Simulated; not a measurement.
# C2H6AlN: inputs that go wrong

Aim: try 3 inputs for C2H6AlN as typed, read how each ends, and find what has to change.

Method: the settings change from run to run; program: unnamed code, Gaussian basis.

## 1. The geometry

The geometry comes from an earlier relaxation with PBE0-D4 in a triple-zeta def2 set; it is a stationary point, not always the lowest conformer.

SMILES `C[C](=N)[AlH2]`, 10 atoms, charge 0, spin multiplicity 1.

Atoms are counted from 1 here; the program's logs count them from 0.

Bond lengths: C1–C2 1.498 Å, C1–H5 1.095 Å, C1–H6 1.092 Å, C1–H7 1.095 Å, C2–N3 1.279 Å, C2–Al4 1.986 Å, N3–H8 1.023 Å, Al4–H9 1.588 Å, Al4–H10 1.588 Å. Angles: C2–C1–H5 110.6°, C2–C1–H6 110.7°, C2–C1–H7 110.6°, H5–C1–H6 109.4°, H5–C1–H7 106.2°, H6–C1–H7 109.4°, C1–C2–N3 117.7°, C1–C2–Al4 124.3°, N3–C2–Al4 118.0°, C2–N3–H8 111.5°, C2–Al4–H9 113.1°, C2–Al4–H10 124.5°, H9–Al4–H10 122.4°.

## 2. Input 1

Input file in.yaml:

```yaml
crystal:
  periodic: [false, false, false]
  atoms:
    - {symbol: C, position_ang: [-0.078603, 0.216597, -1.473126]}
    - {symbol: C, position_ang: [-0.389772, -0.057976, -0.033243]}
    - {symbol: N, position_ang: [-1.608695, -0.286560, 0.279154]}
    - {symbol: Al, position_ang: [0.965173, -0.090358, 1.417841]}
    - {symbol: H, position_ang: [0.392473, 1.198723, -1.584670]}
    - {symbol: H, position_ang: [-0.987381, 0.180192, -2.077882]}
    - {symbol: H, position_ang: [0.642105, -0.512941, -1.856937]}
    - {symbol: H, position_ang: [-1.713175, -0.461138, 1.281821]}
    - {symbol: H, position_ang: [0.343260, -0.406963, 2.844709]}
    - {symbol: H, position_ang: [2.517716, 0.169224, 1.205136]}
basis:
  gaussian: {orbitals: cc-pVTZ}
hamiltonian: {xc: {name: wB97M-V}, dispersion: d4}
```

The run is started by

```console
> dft run in.yaml --threads 2 --pin off --events-out ev --progress --plain --max-ram 4352MiB
```

The log of the run:

```text
Error: invalid value for `hamiltonian.dispersion`: no damping is tabulated for this functional; type it, or the functional that lends it
```

Wall time 0.05 s (2 threads of Arm Neoverse V1, shared host).

Diagnosis: Refused before any calculation. The dispersion term doesn't go with the functional. To mend it, leave the dispersion key out, since this functional holds its own nonlocal correlation.

## 3. Input 2

Input file in.yaml:

```yaml
crystal:
  periodic: [false, false, false]
  atoms:
    - {symbol: C, position_ang: [-0.078603, 0.216597, -1.473126]}
    - {symbol: C, position_ang: [-0.389772, -0.057976, -0.033243]}
    - {symbol: N, position_ang: [-1.608695, -0.286560, 0.279154]}
    - {symbol: Al, position_ang: [0.965173, -0.090358, 1.417841]}
    - {symbol: H, position_ang: [0.392473, 1.198723, -1.584670]}
    - {symbol: H, position_ang: [-0.987381, 0.180192, -2.077882]}
    - {symbol: H, position_ang: [0.642105, -0.512941, -1.856937]}
    - {symbol: H, position_ang: [-1.713175, -0.461138, 1.281821]}
    - {symbol: H, position_ang: [0.343260, -0.406963, 2.844709]}
    - {symbol: H, position_ang: [2.517716, 0.169224, 1.205136]}
basis:
  gaussian: {orbitals: def2-TZVPPP}
hamiltonian: {xc: {name: wB97X-V}}
scf: {lower_state_search: full}
output: {forces: true}
```

The command is unchanged.

The log of the run:

```text
Error: <dir> can't be read: No such file or directory (os error 2)
```

It took 0.05 s on 2 threads of Arm Neoverse V1, shared host.

Diagnosis: The program refused the input before any cycle. It says: «<dir> can't be read: No such file or directory (os error 2)» The program finds no basis under the name given. What to do: name a listed orbital basis.

## 4. Input 3

Input file in.yaml:

```yaml
crystal:
  periodic: [false, false, false]
  atoms:
    - {symbol: C, position_ang: [0.025896, -0.058576, -1.532891]}
    - {symbol: C, position_ang: [-0.574761, -0.090482, 0.284788]}
    - {symbol: N, position_ang: [-1.682406, -0.422224, 0.416441]}
    - {symbol: Al, position_ang: [0.966300, -0.014308, 1.296870]}
    - {symbol: H, position_ang: [0.351480, 1.113446, -1.425421]}
    - {symbol: H, position_ang: [-0.873082, 0.064362, -2.380659]}
    - {symbol: H, position_ang: [0.536111, -0.562937, -1.948843]}
    - {symbol: H, position_ang: [-1.613441, -0.664988, 1.085350]}
    - {symbol: H, position_ang: [0.625387, -0.359342, 2.848167]}
    - {symbol: H, position_ang: [2.505921, 0.428038, 1.147089]}
basis:
  gaussian: {orbitals: def2-SVP}
hamiltonian: {xc: {name: PBE0-DH}}
accuracy: high
smearing: {width: 0.1}
```

Same command.

The log of the run:

```text
Error: YAML parse error: error: line 18 column 1: unknown field `smearing`, expected one of crystal, accuracy, basis, kpoints, hamiltonian, magnetization, projection, total_charge, correlation, batch, efield, external_charges, scf, relax, neb, saddle, md, ramp, phonons, dielectric, real_time, elastic, magnetic_configurations, gw, evaluate, workflow, output, checkpoint, execution
  --> <input>:18:1
   |
16 | hamiltonian: {xc: {name: PBE0-DH}}
17 | accuracy: high
18 | smearing: {width: 0.1}
   | ^ unknown field `smearing`, expected one of crystal, accuracy, basis, kpoints, hamiltonian, magnetization, projection, total_charge, correlation, batch, efield, external_charges, scf, relax, neb, saddle, md, ramp, phonons, dielectric, real_time, elastic, magnetic_configurations, gw, evaluate, workflow, output, checkpoint, execution
```

Run time: 0.05 s. Hardware: 2 threads of Arm Neoverse V1, shared host.

**Diagnosis.** The program refused the input. The input holds a key that doesn't belong there. Its coordinates are also moved off the relaxed structure. Fix: remove the key, or spell it as the input reference has it.

## 5. Summary

| input | level | ended | cause | time |
| --- | --- | --- | --- | --- |
| 1 | wB97M-V/cc-pVTZ | refused | the dispersion term doesn't go with the functional | 0.05 s |
| 2 | wB97X-V/def2-TZVPPP | refused | the program finds no basis under the name given | 0.05 s |
| 3 | PBE0-DH/def2-SVP | refused | the input holds a key that doesn't belong there | 0.05 s |

3 refused. A refusal costs next to no computing time.
